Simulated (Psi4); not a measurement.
# BBrF2 (SMILES FB(F)Br): M06-2X/aug-cc-pVDZ

What is the vertical singlet–triplet gap of BBrF2 at M06-2X/aug-cc-pVDZ? 

Program for the calculation: Psi4 1.11.

2 further runs of the same task are left out: 2 set aside as unsound or not needed. Runs told in other sessions of the task aren't counted.

## (1) The structure to begin with

BBrF2 has 4 atoms, charge 0, and is taken as a singlet. SMILES: `FB(F)Br`. The coordinates come from a PBE0-D4/def2-TZVP relaxation.

Bond lengths: F1–B2 1.309 Å, B2–F3 1.309 Å, B2–Br4 1.903 Å. Angles: F1–B2–F3 119.2°, F1–B2–Br4 120.4°, F3–B2–Br4 120.4°.

## (2) The energy at M06-2X/aug-cc-pVDZ

bbrf2.py reads:

```python
import psi4

psi4.set_memory('2200 MB')
psi4.set_num_threads(1)
psi4.core.set_output_file('run.log', False)

geom = psi4.geometry("""
F     -0.215650    -1.366490    -0.109870
B     -0.127940    -0.063330    -0.022770
F     -1.212420     0.659630    -0.144250
Br     1.556010     0.770190     0.276890
units angstrom
symmetry c1
no_reorient
no_com
""")

options = {'puream': True, 'e_convergence': 1e-09, 'd_convergence': 1e-08, 'scf_type': 'pk', 'dft_radial_points': 99, 'dft_spherical_points': 590}
psi4.set_options(options)

energy_value, wavefunction = psi4.energy('m06-2x/aug-cc-pVDZ', return_wfn=True)
psi4.oeprop(wavefunction, 'MAYER_INDICES', 'QUADRUPOLE', 'WIBERG_LOWDIN_INDICES')
print(f'total energy {energy_value:.8f} hartree = {energy_value * 27.211386:.5f} eV')
for k, v in sorted(psi4.core.scalar_variables().items()):
    print(f'{k:45s} {v:18.10f}')
```

Run with:

```console
python bbrf2.py
```

run.log:

```text
=> Loading Basis Set <=

    Name: AUG-CC-PVDZ
    Role: ORBITAL
    Keyword: BASIS

         ---------------------------------------------------------
                                   SCF
                              RKS Reference
                        1 Threads,   2098 MiB Core
         ---------------------------------------------------------

  ==> Geometry <==

    Molecular point group: c1
    Full point group: C1

    Geometry (in Angstrom), charge = 0, multiplicity = 1:

       Center              X                  Y                   Z               Mass
    ------------   -----------------  -----------------  -----------------  -----------------
         F           -0.215650000000    -1.366490000000    -0.109870000000    18.998403162730
         B           -0.127940000000    -0.063330000000    -0.022770000000    11.009305360000
         F           -1.212420000000     0.659630000000    -0.144250000000    18.998403162730
         BR           1.556010000000     0.770190000000     0.276890000000    78.918337600000

  Running in c1 symmetry.

  Rotational constants: A =      0.34798  B =      0.06269  C =      0.05312 [cm^-1]
  Rotational constants: A =  10432.03148  B =   1879.42348  C =   1592.51729 [MHz]
  Nuclear repulsion =  222.994940053662958

  Charge       = 0
  Multiplicity = 1
  Electrons    = 58
  Nalpha       = 29
  Nbeta        = 29

  ==> Algorithm <==

  SCF Algorithm Type is PK.
  DIIS enabled.
  MOM disabled.
  Fractional occupation disabled.
  Guess Type is SAD.
  Energy threshold   = 1.00e-09
  Density threshold  = 1.00e-08
  Integral threshold = 1.00e-12

  ==> Primary Basis <==

  Basis Set: AUG-CC-PVDZ
    Blend: AUG-CC-PVDZ
    Number of shells: 41
    Number of basis functions: 105
    Number of Cartesian functions: 114
    Spherical Harmonics?: true
    Max angular momentum: 2

  ==> DFT Potential <==

   => LibXC <=

    Version 7.1.2

   => Composite Functional: M06-2X <=

    Deriv               =              1
    GGA                 =           TRUE
    Meta                =           TRUE

    Exchange Hybrid     =           TRUE
    MP2 Hybrid          =          FALSE

   => Exchange Functionals <=

    1.0000   XC_HYB_MGGA_X_M06_2X

   => Exact (HF) Exchange <=

    0.5400               HF

   => Correlation Functionals <=

    1.0000   XC_MGGA_C_M06_2X

   => LibXC Density Thresholds  <==

    XC_MGGA_C_M06_2X:  1.00E-12
    XC_HYB_MGGA_X_M06_2X:  1.00E-15

   => Molecular Quadrature <=

    Radial Scheme          =       TREUTLER
    Pruning Scheme         =           NONE
    Nuclear Scheme         =       TREUTLER

    Blocking Scheme        =         OCTREE
    BS radius alpha        =              1
    Pruning alpha          =              1
    Radial Points          =             99
    Spherical Points       =            590
    Total Points           =         227747
    Total Blocks           =           1744
    Max Points             =            256
    Max Functions          =            105
    Weights Tolerance      =       1.00E-15

  ==> Integral Setup <==

  Using in-core PK algorithm.
   Calculation information:
      Number of atoms:                   4
      Number of AO shells:              41
      Number of primitives:            168
      Number of atomic orbitals:       114
      Number of basis functions:       105

      Integral cutoff                 1.00e-12
      Number of threads:                 1

  Performing in-core PK
  Using 30974790 doubles for integral storage.
  We computed 368541 shell quartets total.
  Whereas there are 371091 unique shell quartets.

  ==> DiskJK: Disk-Based J/K Matrices <==

    J tasked:                  Yes
    K tasked:                  Yes
    wK tasked:                  No
    Memory [MiB]:              927
    Schwarz Cutoff:          1E-12

  Cached 33.4% of DFT collocation blocks in 0.508 [GiB].

  Minimum eigenvalue in the overlap matrix is 3.3952141674E-04.
  Reciprocal condition number of the overlap matrix is 5.5039243857E-05.
    Using symmetric orthogonalization.

  ==> Pre-Iterations <==

  SCF Guess: Superposition of Atomic Densities via on-the-fly atomic UHF (no occupation information).

   -------------------------
    Irrep   Nso     Nmo
   -------------------------
     A        105     105
   -------------------------
    Total     105     105
   -------------------------

  ==> Iterations <==

                        Total Energy        Delta E     RMS |[F,P]|

   @RKS iter SAD: -2796.85019614457178   -2.79685e+03   0.00000e+00
   @RKS iter   1: -2798.66436933870091   -1.81417e+00   6.76573e-03 DIIS/ADIIS
   @RKS iter   2: -2798.73150902772522   -6.71397e-02   5.04894e-03 DIIS/ADIIS
   @RKS iter   3: -2798.81840791672539   -8.68989e-02   9.79787e-04 DIIS/ADIIS
   @RKS iter   4: -2798.82197820950796   -3.57029e-03   9.83852e-05 DIIS
   @RKS iter   5: -2798.82202239768367   -4.41882e-05   3.05247e-05 DIIS
   @RKS iter   6: -2798.82202844051290   -6.04283e-06   8.27896e-06 DIIS
   @RKS iter   7: -2798.82202895611772   -5.15605e-07   1.04264e-06 DIIS
   @RKS iter   8: -2798.82202897096340   -1.48457e-08   2.94523e-07 DIIS
   @RKS iter   9: -2798.82202897204979   -1.08639e-09   3.29352e-08 DIIS
   @RKS iter  10: -2798.82202897206935   -1.95541e-11   6.13869e-09 DIIS
  Energy and wave function converged.

  ==> Post-Iterations <==

   Electrons on quadrature grid:
      Ntotal   =   58.0000000073 ; deviation = 7.298e-09

    Orbital Energies [Eh]
    ---------------------

    Doubly Occupied:

       1A   -485.423866     2A    -63.415973     3A    -57.236792
       4A    -57.235498     5A    -57.235104     6A    -25.311828
       7A    -25.311821     8A     -9.067924     9A     -7.229887
      10A     -6.889425    11A     -6.883313    12A     -6.881814
      13A     -2.917943    14A     -2.915840    15A     -2.914547
      16A     -2.909035    17A     -2.908968    18A     -1.422952
      19A     -1.393270    20A     -0.902275    21A     -0.712060
      22A     -0.667573    23A     -0.621427    24A     -0.620010
      25A     -0.560781    26A     -0.551267    27A     -0.470085
      28A     -0.391083    29A     -0.380226

    Virtual:

      30A     -0.005078    31A      0.010957    32A      0.020433
      33A      0.023931    34A      0.029082    35A      0.054531
      36A      0.087096    37A      0.096414    38A      0.102885
      39A      0.158125    40A      0.171600    41A      0.173873
      42A      0.190875    43A      0.202372    44A      0.217243
      45A      0.217375    46A      0.232985    47A      0.239104
      48A      0.256855    49A      0.257663    50A      0.267451
      51A      0.363725    52A      0.403408    53A      0.403564
      54A      0.419207    55A      0.423261    56A      0.426209
      57A      0.429494    58A      0.438863    59A      0.513659
      60A      0.535881    61A      0.555204    62A      0.599372
      63A      0.768217    64A      0.826393    65A      0.855752
      66A      0.858670    67A      0.893273    68A      0.917098
      69A      0.957274    70A      1.047107    71A      1.070923
      72A      1.076086    73A      1.087476    74A      1.142524
      75A      1.172845    76A      1.229547    77A      1.245698
      78A      1.320545    79A      1.338383    80A      1.377501
      81A      1.381076    82A      1.392498    83A      1.454630
      84A      1.482144    85A      1.499303    86A      1.557539
      87A      1.620359    88A      1.725216    89A      1.759107
      90A      1.829277    91A      2.055780    92A      2.103187
      93A      2.316433    94A      2.916442    95A      3.610938
      96A      4.509486    97A      4.519364    98A      4.521492
      99A      4.532976   100A      4.568801   101A      4.591700
     102A      4.619075   103A      4.651703   104A      4.697015
     105A      4.747186

    Final Occupation by Irrep:
              A
    DOCC [    29 ]
    NA   [    29 ]
    NB   [    29 ]

  @RKS Final Energy: -2798.82202897206935

   => Energetics <=

    Nuclear Repulsion Energy =            222.9949400536629582
    One-Electron Energy =               -4337.2116585653084258
    Two-Electron Energy =                1370.3853277530306514
    DFT Exchange-Correlation Energy =     -54.9906382134552132
    Empirical Dispersion Energy =           0.0000000000000000
    VV10 Nonlocal Energy =                  0.0000000000000000
    Total Energy =                      -2798.8220289720693472

Computation Completed

Properties will be evaluated at   0.000000,   0.000000,   0.000000 [a0]

Properties computed using the SCF density matrix

 Multipole Moments:

 ------------------------------------------------------------------------------------
     Multipole            Electronic (a.u.)      Nuclear  (a.u.)        Total (a.u.)
 ------------------------------------------------------------------------------------

 L = 1.  Multiply by 2.5417464519 to convert [e a0] to [Debye]
 Dipole X            :        -77.3536467           77.4183377            0.0646911
 Dipole Y            :        -38.2883514           38.3203577            0.0320063
 Dipole Z            :        -13.7650133           13.7765192            0.0115059
 Magnitude           :                                                    0.0730871

 ------------------------------------------------------------------------------------

	total time  =         22 seconds =       0.37 minutes

Properties will be evaluated at   0.000000,   0.000000,   0.000000 [a0]
OEProp: No title given, name of density matrix used for the following properties is 'SCF density'

 Multipole Moments:

 ------------------------------------------------------------------------------------
     Multipole            Electronic (a.u.)      Nuclear  (a.u.)        Total (a.u.)
 ------------------------------------------------------------------------------------

 L = 1.  Multiply by 2.5417464519 to convert [e a0] to [Debye]
 Dipole X            :        -77.3536467           77.4183377            0.0646911
 Dipole Y            :        -38.2883514           38.3203577            0.0320063
 Dipole Z            :        -13.7650133           13.7765192            0.0115059
 Magnitude           :                                                    0.0730871

 L = 2.  Multiply by 1.3450342976 to convert [e a0^2] to [Debye ang]
 Quadrupole XX       :       -376.9858681          351.6459571          -25.3399110
 Quadrupole XY       :       -133.0994489          133.6997525            0.6003035
 Quadrupole XZ       :        -60.4524567           60.2844229           -0.1680338
 Quadrupole YY       :       -174.4827503          148.2115307          -26.2712196
 Quadrupole YZ       :        -28.4868930           28.4474545           -0.0394385
 Quadrupole ZZ       :        -34.6671300           10.6485232          -24.0186067
 Traceless XX        :       -181.6072853          181.4772868           -0.1299986
 Traceless YY        :         20.8958325          -21.9571397           -1.0613072
 Traceless ZZ        :        160.7114528         -159.5201471            1.1913057

 ------------------------------------------------------------------------------------

  Mayer Bond Indices:

  Irrep: 1 Size: 4 x 4

                 1                   2                   3                   4

    1     0.00000000000000     0.93532059224776     0.07667728913732    -0.03964227621399
    2     0.93532059224776     0.00000000000000     0.93530937972353     1.31869304306090
    3     0.07667728913732     0.93530937972353     0.00000000000000    -0.03964022754403
    4    -0.03964227621399     1.31869304306090    -0.03964022754403     0.00000000000000

  Atomic Valences:

 #  #
 Irrep: 1
      1:    0.972355605171085
      2:    3.189323015032183
      3:    0.972346441316821
      4:    1.239410539302886

  Wiberg Bond Indices using Orthogonal Lowdin Orbitals:

  Irrep: 1 Size: 4 x 4

                 1                   2                   3                   4

    1     0.00000000000000     1.91143975540806     0.20112756560345     0.21952096489793
    2     1.91143975540806     0.00000000000000     1.91142279504438     2.14728765527372
    3     0.20112756560345     1.91142279504438     0.00000000000000     0.21951934865646
    4     0.21952096489793     2.14728765527372     0.21951934865646     0.00000000000000

  Atomic Valences:

 #  #
 Irrep: 1
      1:    2.332088285909441
      2:    5.970150205726164
      3:    2.332069709304293
      4:    2.586327968828116
```

On the terminal:

```text
total energy -2798.82202897 hartree = -76159.82658 eV
CURRENT ENERGY                                  -2798.8220289721
CURRENT REFERENCE ENERGY                        -2798.8220289721
DD SOLVATION ENERGY                                 0.0000000000
DFT FUNCTIONAL TOTAL ENERGY                     -2798.8220289721
DFT TOTAL ENERGY                                -2798.8220289721
DFT VV10 ENERGY                                     0.0000000000
DFT XC ENERGY                                     -54.9906382135
GRID ELECTRONS ALPHA                               29.0000000036
GRID ELECTRONS BETA                                29.0000000036
GRID ELECTRONS TOTAL                               58.0000000073
NUCLEAR REPULSION ENERGY                          222.9949400537
ONE-ELECTRON ENERGY                             -4337.2116585653
PCM POLARIZATION ENERGY                             0.0000000000
PE ENERGY                                           0.0000000000
SCF ITERATION ENERGY                            -2798.8220289721
SCF ITERATIONS                                     10.0000000000
SCF TOTAL ENERGY                                -2798.8220289721
TWO-ELECTRON ENERGY                              1370.3853277530
XC GRID RADIAL POINTS                              99.0000000000
XC GRID SPHERICAL POINTS                          590.0000000000
XC GRID TOTAL POINTS                           227747.0000000000
```

Run time: 23 s. Hardware: 1 thread of Intel Xeon 6975P-C (Granite Rapids), shared host; peak memory 1.2 GiB.

(Part 1 of 2 ends here.)
